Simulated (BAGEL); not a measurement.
# A workflow on InH2OF (SMILES [OH][InH][F])

Wanted: a single-point energy (HF/ANO-RCC-VDZP), then the energy (NEVPT2(2,2)/ANO-RCC-VDZP) of InH2OF. 

The results are computed with BAGEL 1.2.2.

2 further runs of the same task are left out: 2 set aside as unsound or not needed.

**1. The system as given**

InH2OF has 5 atoms, charge 0, and is taken as a singlet. As SMILES, `[OH][InH][F]`. The coordinates come from a PBE0-D4/def2-TZVP relaxation. This is one conformer, not always the lowest.

Bond lengths: O1–In2 1.966 Å, In2–F3 1.944 Å, O1–H4 0.960 Å, In2–H5 1.691 Å. Angles: O1–In2–F3 106.4°, O1–In2–H5 133.9°, F3–In2–H5 119.7°, In2–O1–H4 113.6°.

**2. A single-point energy at HF/ANO-RCC-VDZP (DKH2, density fitting with AutoAux) (run 1)**

File job.json:

```json
{ "bagel": [

{
  "title": "molecule",
  "basis": "ano-rcc-vdzp.json",
  "df_basis": "ano-rcc-vdzp-autoaux.json",
  "dkh": true,
  "geometry": [
    { "atom": "O", "xyz": [ -2.41787434, -0.65361091, -1.09112220 ] },
    { "atom": "In", "xyz": [  0.90728775,  0.08035871,  0.39684816 ] },
    { "atom": "F", "xyz": [  2.24105645, -3.12688446,  1.59021020 ] },
    { "atom": "H", "xyz": [ -3.26012527,  0.81224964, -1.74931380 ] },
    { "atom": "H", "xyz": [  2.62388472,  2.74898459,  0.77516566 ] }
  ]
},
{
  "title": "hf"
},
{
  "title": "print",
  "file": "orbitals.molden",
  "orbitals": true
}

]}
```

The basis set ANO-RCC-VDZP is read from a file made from the Basis Set Exchange's data (not shown).

Launch:

```console
$ BAGEL_NUM_THREADS=1 BAGEL job.json > job.out
```

The log of the run:

```text
* using 1 threads per process

  ===============================================================
  ===============================================================

  *** Geometry ***

  { "atom" : "O", "xyz" : [     -2.417874,     -0.653611,     -1.091122 ] },
  { "atom" : "In", "xyz" : [      0.907288,      0.080359,      0.396848 ] },
  { "atom" : "F", "xyz" : [      2.241056,     -3.126884,      1.590210 ] },
  { "atom" : "H", "xyz" : [     -3.260125,      0.812250,     -1.749314 ] },
  { "atom" : "H", "xyz" : [      2.623885,      2.748985,      0.775166 ] },

  Number of auxiliary basis functions:      948

  Since a DF basis is specified, we compute 2- and 3-index integrals:
    o Being stored without compression. Storage requirement is 0.050 GB

  Number of basis functions:       81
  Number of electrons      :       68

    * METHOD: MOLECULE                             1.57

  *** RHF ***

  === Nuclear Repulsion ===
   271.9119273545

      * DIIS with orbital gradients will be used.

  === RHF iteration (ano-rcc-vdzp.json) ===
      0      -6052.30861669          0.03124703           0.22
      1      -6052.44269629          0.02846314           0.22
      2      -6052.77080582          0.00182578           0.21
      3      -6052.77274658          0.00087271           0.22
      4      -6052.77314367          0.00018192           0.22
      5      -6052.77317225          0.00007643           0.22
      6      -6052.77317707          0.00003067           0.22
      7      -6052.77317841          0.00000997           0.22
      8      -6052.77317852          0.00000418           0.21
      9      -6052.77317854          0.00000109           0.21
     10      -6052.77317854          0.00000058           0.22
     11      -6052.77317854          0.00000024           0.22
     12      -6052.77317853          0.00000012           0.21
     13      -6052.77317854          0.00000004           0.21
     14      -6052.77317854          0.00000002           0.21
     15      -6052.77317854          0.00000001           0.21
    * SCF iteration converged.

    * Permanent dipole moment:
           (   -0.072913,    -1.992324,     0.304070) a.u.

    * METHOD: HF                                   4.64

    * METHOD: PRINT                                0.02

  ===============================================================
```

It took 6.6 s on 1 thread of Arm Neoverse V1, shared host; peak memory 0.21 GiB.

**3. The energy at NEVPT2(2,2)/ANO-RCC-VDZP (DKH2, density fitting with AutoAux) (run 2)**

File job.json:

```json
{ "bagel" : [

{
  "title" : "molecule",
  "basis" : "ano-rcc-vdzp.json",
  "df_basis" : "ano-rcc-vdzp-autoaux.json",
  "angstrom" : false,
  "dkh" : true,
  "geometry" : [
    { "atom" : "O", "xyz" : [    -2.41787434,    -0.65361091,    -1.09112220 ] },
    { "atom" : "In", "xyz" : [     0.90728775,     0.08035871,     0.39684816 ] },
    { "atom" : "F", "xyz" : [     2.24105645,    -3.12688446,     1.59021020 ] },
    { "atom" : "H", "xyz" : [    -3.26012527,     0.81224964,    -1.74931380 ] },
    { "atom" : "H", "xyz" : [     2.62388472,     2.74898459,     0.77516566 ] }
  ]
},

{
  "title" : "hf"
},

{
  "title" : "casscf",
  "nstate" : 1,
  "nact" : 2,
  "nclosed" : 33,
  "active" : [34, 36],
  "maxiter" : 200,
  "natocc" : true
},

{
  "title" : "nevpt2",
  "nstate" : 1,
  "nact" : 2,
  "nclosed" : 33,
  "active" : [34, 36],
  "maxiter" : 200,
  "natocc" : true,
  "ncore" : 20
},

{
  "title" : "print",
  "file" : "orbitals.molden",
  "orbitals" : true
}

]}
```

The basis set ANO-RCC-VDZP is read from a file made from the Basis Set Exchange's data (not shown).

Launch:

```console
$ BAGEL_NUM_THREADS=1 BAGEL job.json > job.out
```

The log of the run:

```text
* using 1 threads per process

  ===============================================================
  ===============================================================

  *** Geometry ***

  { "atom" : "O", "xyz" : [     -2.417874,     -0.653611,     -1.091122 ] },
  { "atom" : "In", "xyz" : [      0.907288,      0.080359,      0.396848 ] },
  { "atom" : "F", "xyz" : [      2.241056,     -3.126884,      1.590210 ] },
  { "atom" : "H", "xyz" : [     -3.260125,      0.812250,     -1.749314 ] },
  { "atom" : "H", "xyz" : [      2.623885,      2.748985,      0.775166 ] },

  Number of auxiliary basis functions:      948

  Since a DF basis is specified, we compute 2- and 3-index integrals:
    o Being stored without compression. Storage requirement is 0.050 GB

  Number of basis functions:       81
  Number of electrons      :       68

    * METHOD: MOLECULE                             1.54

  *** RHF ***

  === Nuclear Repulsion ===
   271.9119273545

      * DIIS with orbital gradients will be used.

  === RHF iteration (ano-rcc-vdzp.json) ===
      0      -6052.30861669          0.03124703           0.21
      1      -6052.44269629          0.02846314           0.22
      2      -6052.77080582          0.00182578           0.22
      3      -6052.77274658          0.00087271           0.21
      4      -6052.77314367          0.00018192           0.21
      5      -6052.77317225          0.00007643           0.21
      6      -6052.77317707          0.00003067           0.22
      7      -6052.77317841          0.00000997           0.22
      8      -6052.77317852          0.00000418           0.22
      9      -6052.77317854          0.00000109           0.21
     10      -6052.77317854          0.00000058           0.21
     11      -6052.77317854          0.00000024           0.21
     12      -6052.77317853          0.00000012           0.22
     13      -6052.77317854          0.00000004           0.21
     14      -6052.77317854          0.00000002           0.21
     15      -6052.77317854          0.00000001           0.22
    * SCF iteration converged.

    * Permanent dipole moment:
           (   -0.072913,    -1.992324,     0.304070) a.u.

    * METHOD: HF                                   4.63

  ---------------------------
      CASSCF calculation
  ---------------------------

    ==== Active orbitals : =====
         Orbital 34
         Orbital 36
    ============================

    * nstate   :      1
    * nclosed  :     33
    * nact     :      2
    * nvirt    :     46
  === CASSCF iteration (ano-rcc-vdzp.json) ===

    * Using the second-order algorithm

      0  0     -6052.77419224     2.84e-04      0.09

      1  0     -6052.77660015     4.50e-04      1.17

      2  0     -6052.78133137     5.29e-04      1.12

      3  0     -6052.78280963     1.89e-04      1.17

      4  0     -6052.78286770     6.09e-05      1.22

      5  0     -6052.78287026     1.75e-05      1.22

      6  0     -6052.78287039     5.43e-06      1.26

      7  0     -6052.78287040     1.70e-06      1.26

      8  0     -6052.78287040     5.28e-07      1.26

      9  0     -6052.78287040     1.62e-07      1.22

     10  0     -6052.78287040     4.96e-08      1.17

     11  0     -6052.78287040     1.51e-08      1.08

     12  0     -6052.78287040     4.59e-09      0.98

    * Second-order optimization converged. *

     guess   0:   closed 1.                   open ..

  === FCI iteration ===

      0  0     -6052.77233247     5.09e-02      0.00
      1  0     -6052.78285441     1.52e-03      0.00
      2  0 *   -6052.78287040     9.04e-16      0.00

     * ci vector, state   0, <S^2> = 0.0000
       2.     0.9946828550
       .2    -0.1029855228

    * METHOD: CASSCF                              15.30

    * freezing 20 orbitals

  === DF-NEVPT2 calculation ===

    * 3-index integral transformation done
    * assembly done

      NEVPT2 correlation energy:   -0.8596445354      0.15

          (+0)     -0.6801058752
          (+0)'    -0.0802963301
          (+1)     -0.0275593183
          (+1)'    -0.0092493212
          (+2)     -0.0019489366
          (-1)     -0.0537795211
          (-1)'    -0.0010212082
          (-2)     -0.0056840247

      NEVPT2 total energy:       -6053.6425149349

    * METHOD: NEVPT2                               0.49

    * METHOD: PRINT                                0.02

  ===============================================================
```

It took 22 s on 1 thread of Arm Neoverse V1, shared host; peak memory 0.23 GiB.

**4. Results**

| quantity | value |
| --- | --- |
| run 1, HF/ANO-RCC-VDZP: total energy | -6052.77318 Eh |
| run 1, HF/ANO-RCC-VDZP: dipole moment | 5.13 D |
| run 1, HF/ANO-RCC-VDZP: HOMO energy | -12.88 eV |
| run 1, HF/ANO-RCC-VDZP: LUMO energy | 1.03 eV |
| run 1, HF/ANO-RCC-VDZP: HOMO–LUMO gap | 13.91 eV |
| run 2, NEVPT2(2,2)/ANO-RCC-VDZP: total energy | -6053.64251 Eh |
